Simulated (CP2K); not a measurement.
**CH7BGe (SMILES C[BH][GeH3]): PBE/DZVP-MOLOPT-SR-GTH (core potential)**

Aim: the vertical ionisation energy of CH7BGe at PBE/DZVP-MOLOPT-SR-GTH (core potential), from 2 runs. 

The results are computed with CP2K 2026.2.

1 further run of the same task is left out (set aside as unsound or not needed).

### 1 The structure to begin with

CH7BGe: 10 atoms, total charge 0, spin state singlet. As SMILES, `C[BH][GeH3]`. Geometry: relaxed at PBE0-D4/def2-TZVP.

Bond lengths: C1–B2 1.548 Å, B2–Ge3 2.066 Å, C1–H4 1.093 Å, C1–H5 1.106 Å, C1–H6 1.091 Å, B2–H7 1.200 Å, Ge3–H8 1.544 Å, Ge3–H9 1.542 Å, Ge3–H10 1.542 Å. Some angles: C1–B2–Ge3 123.5°, C1–B2–H7 119.3°, Ge3–B2–H7 117.1°, B2–C1–H4 114.7°, B2–C1–H5 102.9°, B2–C1–H6 116.2°, B2–Ge3–H8 109.4°, B2–Ge3–H9 113.8°, B2–Ge3–H10 112.1°, H4–C1–H5 105.3°.

### 2 The energy at PBE/DZVP-MOLOPT-SR-GTH (core potential)

The input, molecule.inp:

```
&FORCE_EVAL
 METHOD QS
 &DFT
  BASIS_SET_FILE_NAME BASIS_MOLOPT
  POTENTIAL_FILE_NAME GTH_POTENTIALS
  &QS
   METHOD GPW
   EPS_DEFAULT 1.0E-10
  &END QS
  &MGRID
   CUTOFF 400
   REL_CUTOFF 50
   NGRIDS 4
  &END MGRID
  &POISSON
   PERIODIC NONE
   POISSON_SOLVER MULTIPOLE
  &END POISSON
  &SCF
   SCF_GUESS ATOMIC
   EPS_SCF 1.0E-06
   MAX_SCF 150
   ADDED_MOS 5
   &DIAGONALIZATION
    ALGORITHM STANDARD
   &END DIAGONALIZATION
   &MIXING
    METHOD BROYDEN_MIXING
    ALPHA 0.3
    NBUFFER 8
   &END MIXING
  &END SCF
  &XC
   &XC_FUNCTIONAL PBE
   &END XC_FUNCTIONAL
  &END XC
  &PRINT
   &MOMENTS
    PERIODIC F
    REFERENCE COM
    MAX_MOMENT 1
   &END MOMENTS
   &MO ON
    ENERGIES T
    OCCUPATION_NUMBERS T
    NDIGITS 6
    &EACH
     QS_SCF 0
    &END EACH
    ADD_LAST NUMERIC
   &END MO
   &HIRSHFELD OFF
   &END HIRSHFELD
  &END PRINT
 &END DFT
 &SUBSYS
  &CELL
   ABC 11.6 11.1 11
   PERIODIC NONE
  &END CELL
  &COORD
   C      4.264750     6.633050     4.714800
   B      5.462150     5.662050     4.574800
   Ge     6.587350     5.000450     6.176100
   H      3.503450     6.533550     3.937500
   H      4.728750     7.622350     4.544900
   H      3.798950     6.683750     5.700300
   H      5.802050     5.303350     3.481500
   H      6.394450     3.477650     6.342800
   H      6.205250     5.656150     7.518500
   H      8.096550     5.226750     5.956600
  &END COORD
  &KIND C
   BASIS_SET DZVP-MOLOPT-SR-GTH-q4
   POTENTIAL GTH-PBE-q4
  &END KIND
  &KIND B
   BASIS_SET DZVP-MOLOPT-SR-GTH-q3
   POTENTIAL GTH-PBE-q3
  &END KIND
  &KIND Ge
   BASIS_SET DZVP-MOLOPT-SR-GTH-q4
   POTENTIAL GTH-PBE-q4
  &END KIND
  &KIND H
   BASIS_SET DZVP-MOLOPT-SR-GTH-q1
   POTENTIAL GTH-PBE-q1
  &END KIND
 &END SUBSYS
&END FORCE_EVAL

&GLOBAL
 PROJECT_NAME molecule
 RUN_TYPE ENERGY
 PRINT_LEVEL MEDIUM
&END GLOBAL
```

Run with:

```bash
$ OMP_NUM_THREADS=1 cp2k.psmp -i molecule.inp -o molecule.out
```

The program printed, shortened:

```text
CP2K| version string:                                       CP2K version 2026.2
[...]
 GLOBAL| Method name                                                        CP2K
[...]
 GLOBAL| Run type                                                         ENERGY
[...]
 DFT| Spin restricted Kohn-Sham (RKS) calculation                            RKS
 DFT| Multiplicity                                                             1
[...]
 DFT| Charge                                                                   0
[...]
 FUNCTIONAL| PBE:
 QS| Method:                                                                 GPW
[...]
 QS| Density cutoff [a.u.]:                                                200.0
[...]
 QS| Relative density cutoff [a.u.]:                                        25.0
[...]
                             - Atoms:                                         10
[...]
                             - Spherical basis functions:                     74
[...]
 Number of electrons:                                                         18
[...]
     1 NoMix/Diag. 0.30E+00    4.9     1.16028634       -15.4642427219 -1.55E+01
[...]
    18 Broy./Diag. 0.30E+00    6.4     0.00000079       -16.5080309964  1.12E-05
  *** SCF run converged in    18 steps ***
[...]
  Overlap energy of the core charge distribution:               0.00000414772119
  Self energy of the core charge distribution:                -37.62612882325347
  Core Hamiltonian energy:                                     11.64016756727148
  Hartree energy:                                              15.89443843679982
  Exchange-correlation energy:                                 -6.41651232491264
  Total energy:                                               -16.50803099637362
[...]
                     Mulliken Population Analysis
 #  Atom  Element  Kind  Atomic population                           Net charge
       1     C        1          4.351651                             -0.351651
       2     B        2          2.954982                              0.045018
       3     Ge       3          4.241287                             -0.241287
       4     H        4          0.920256                              0.079744
       5     H        4          0.909340                              0.090660
       6     H        4          0.921574                              0.078426
       7     H        4          0.930404                              0.069596
       8     H        4          0.921522                              0.078478
       9     H        4          0.926003                              0.073997
      10     H        4          0.922981                              0.077019
 # Total charge                             18.000000                 -0.000000
[...]
  Dipole moment [Debye]
    X= -0.6807107E+00 Y=  0.6417498E+00 Z= -0.3730665E+00  Total=      1.0071686
 ENERGY| Total FORCE_EVAL ( QS ) energy [hartree]            -16.508030996373620
[...]
```

Run time: 100 s. Hardware: 1 thread of Intel Xeon Platinum 8259CL at 2.50GHz (Skylake/Cascade Lake), shared host; peak memory 1.9 GiB.

### 3 The doublet cation

The input, mol.inp:

```
&FORCE_EVAL
 METHOD Quickstep
 &DFT
  BASIS_SET_FILE_NAME BASIS_MOLOPT
  POTENTIAL_FILE_NAME GTH_POTENTIALS
  CHARGE 1
  MULTIPLICITY 2
  LSD T
  &QS
   METHOD GPW
   EPS_DEFAULT 1.0E-10
  &END QS
  &MGRID
   CUTOFF 400
   REL_CUTOFF 50
   NGRIDS 4
  &END MGRID
  &POISSON
   PERIODIC NONE
   POISSON_SOLVER MULTIPOLE
  &END POISSON
  &SCF
   SCF_GUESS ATOMIC
   EPS_SCF 1.0E-05
   MAX_SCF 40
   &OT
    MINIMIZER DIIS
    PRECONDITIONER FULL_ALL
   &END OT
   &OUTER_SCF
    EPS_SCF 1.0E-05
    MAX_SCF 2
   &END OUTER_SCF
  &END SCF
  &XC
   &XC_FUNCTIONAL PBE
   &END XC_FUNCTIONAL
  &END XC
  &PRINT
   &MOMENTS
    PERIODIC F
    REFERENCE COM
    MAX_MOMENT 1
   &END MOMENTS
   &MO_CUBES
    NLUMO 2
    NHOMO -1
    WRITE_CUBE F
   &END MO_CUBES
   &HIRSHFELD OFF
   &END HIRSHFELD
  &END PRINT
 &END DFT
 &SUBSYS
  &CELL
   ABC 11.6 11.1 11
   PERIODIC NONE
  &END CELL
  &COORD
   C     -1.211300     0.848000    -0.579700
   B     -0.013900    -0.123000    -0.719700
   Ge     1.111300    -0.784600     0.881600
   H     -1.972600     0.748500    -1.357000
   H     -0.747300     1.837300    -0.749600
   H     -1.677100     0.898700     0.405800
   H      0.326000    -0.481700    -1.813000
   H      0.918400    -2.307400     1.048300
   H      0.729200    -0.128900     2.224000
   H      2.620500    -0.558300     0.662100
  &END COORD
  &TOPOLOGY
   &CENTER_COORDINATES
   &END CENTER_COORDINATES
  &END TOPOLOGY
  &KIND C
   BASIS_SET DZVP-MOLOPT-SR-GTH-q4
   POTENTIAL GTH-PBE-q4
  &END KIND
  &KIND B
   BASIS_SET DZVP-MOLOPT-SR-GTH-q3
   POTENTIAL GTH-PBE-q3
  &END KIND
  &KIND Ge
   BASIS_SET DZVP-MOLOPT-SR-GTH-q4
   POTENTIAL GTH-PBE-q4
  &END KIND
  &KIND H
   BASIS_SET DZVP-MOLOPT-SR-GTH-q1
   POTENTIAL GTH-PBE-q1
  &END KIND
 &END SUBSYS
&END FORCE_EVAL

&GLOBAL
 PROJECT mol
 RUN_TYPE ENERGY
 PRINT_LEVEL MEDIUM
&END GLOBAL
```

Run with:

```bash
$ OMP_NUM_THREADS=1 cp2k.psmp mol.inp > mol.out
```

The program printed, shortened:

```text
CP2K| version string:                                       CP2K version 2026.2
[...]
 GLOBAL| Method name                                                        CP2K
[...]
 GLOBAL| Run type                                                         ENERGY
[...]
 DFT| Spin unrestricted (spin-polarized) Kohn-Sham calculation               UKS
 DFT| Multiplicity                                                             2
[...]
 DFT| Charge                                                                   1
[...]
 FUNCTIONAL| PBE:
 QS| Method:                                                                 GPW
[...]
 QS| Density cutoff [a.u.]:                                                200.0
[...]
 QS| Relative density cutoff [a.u.]:                                        25.0
[...]
                             - Atoms:                                         10
[...]
                             - Spherical basis functions:                     74
[...]
 Number of electrons:                                                          9
[...]
     1 OT DIIS     0.15E+00    8.7     0.11728513       -13.9022705896 -1.39E+01
[...]
    37 OT DIIS     0.15E+00    6.3     0.00000824       -16.1572276400 -9.04E-08
  *** SCF run converged in    37 steps ***
[...]
  Overlap energy of the core charge distribution:               0.00000414772119
  Self energy of the core charge distribution:                -37.62612882325347
  Core Hamiltonian energy:                                     11.29780982540048
  Hartree energy:                                              16.26325878847153
  Exchange-correlation energy:                                 -6.09217157838084
  Total energy:                                               -16.15722764004111
[...]
  Dipole moment [Debye]
    X= -0.2076788E+01 Y=  0.1496105E+01 Z= -0.2144535E+01  Total=      3.3392233
[...]
 HOMO - LUMO gap [eV] :    0.890159
 ENERGY| Total FORCE_EVAL ( QS ) energy [hartree]            -16.157227640041111
[...]
```

Run time: 4.7 min. Hardware: 1 thread of Intel Xeon Platinum 8259CL at 2.50GHz (Skylake/Cascade Lake), shared host; peak memory 1.4 GiB.

### 4 What came out

Level: PBE/DZVP-MOLOPT-SR-GTH (core potential).

```
                                          quantity         value
                      singlet CH7BGe: total energy  -16.50803 Eh
                     singlet CH7BGe: dipole moment        1.01 D
                       singlet CH7BGe: HOMO energy      -6.42 eV
                       singlet CH7BGe: LUMO energy      -2.40 eV
                     singlet CH7BGe: HOMO–LUMO gap       4.02 eV
                      doublet cation: total energy  -16.15723 Eh
doublet cation: HOMO energy (highest over α and β)     -13.48 eV
 doublet cation: LUMO energy (lowest over α and β)     -12.59 eV
                              doublet cation: ⟨S²⟩         0.752
vertical ionisation energy (to the doublet cation)      9.546 eV
```

What this shows: The vertical ionisation energy comes to 9.55 eV (921 kJ/mol). The negative HOMO energy of the first species, 6.42 eV, lies 3.12 eV below that difference.
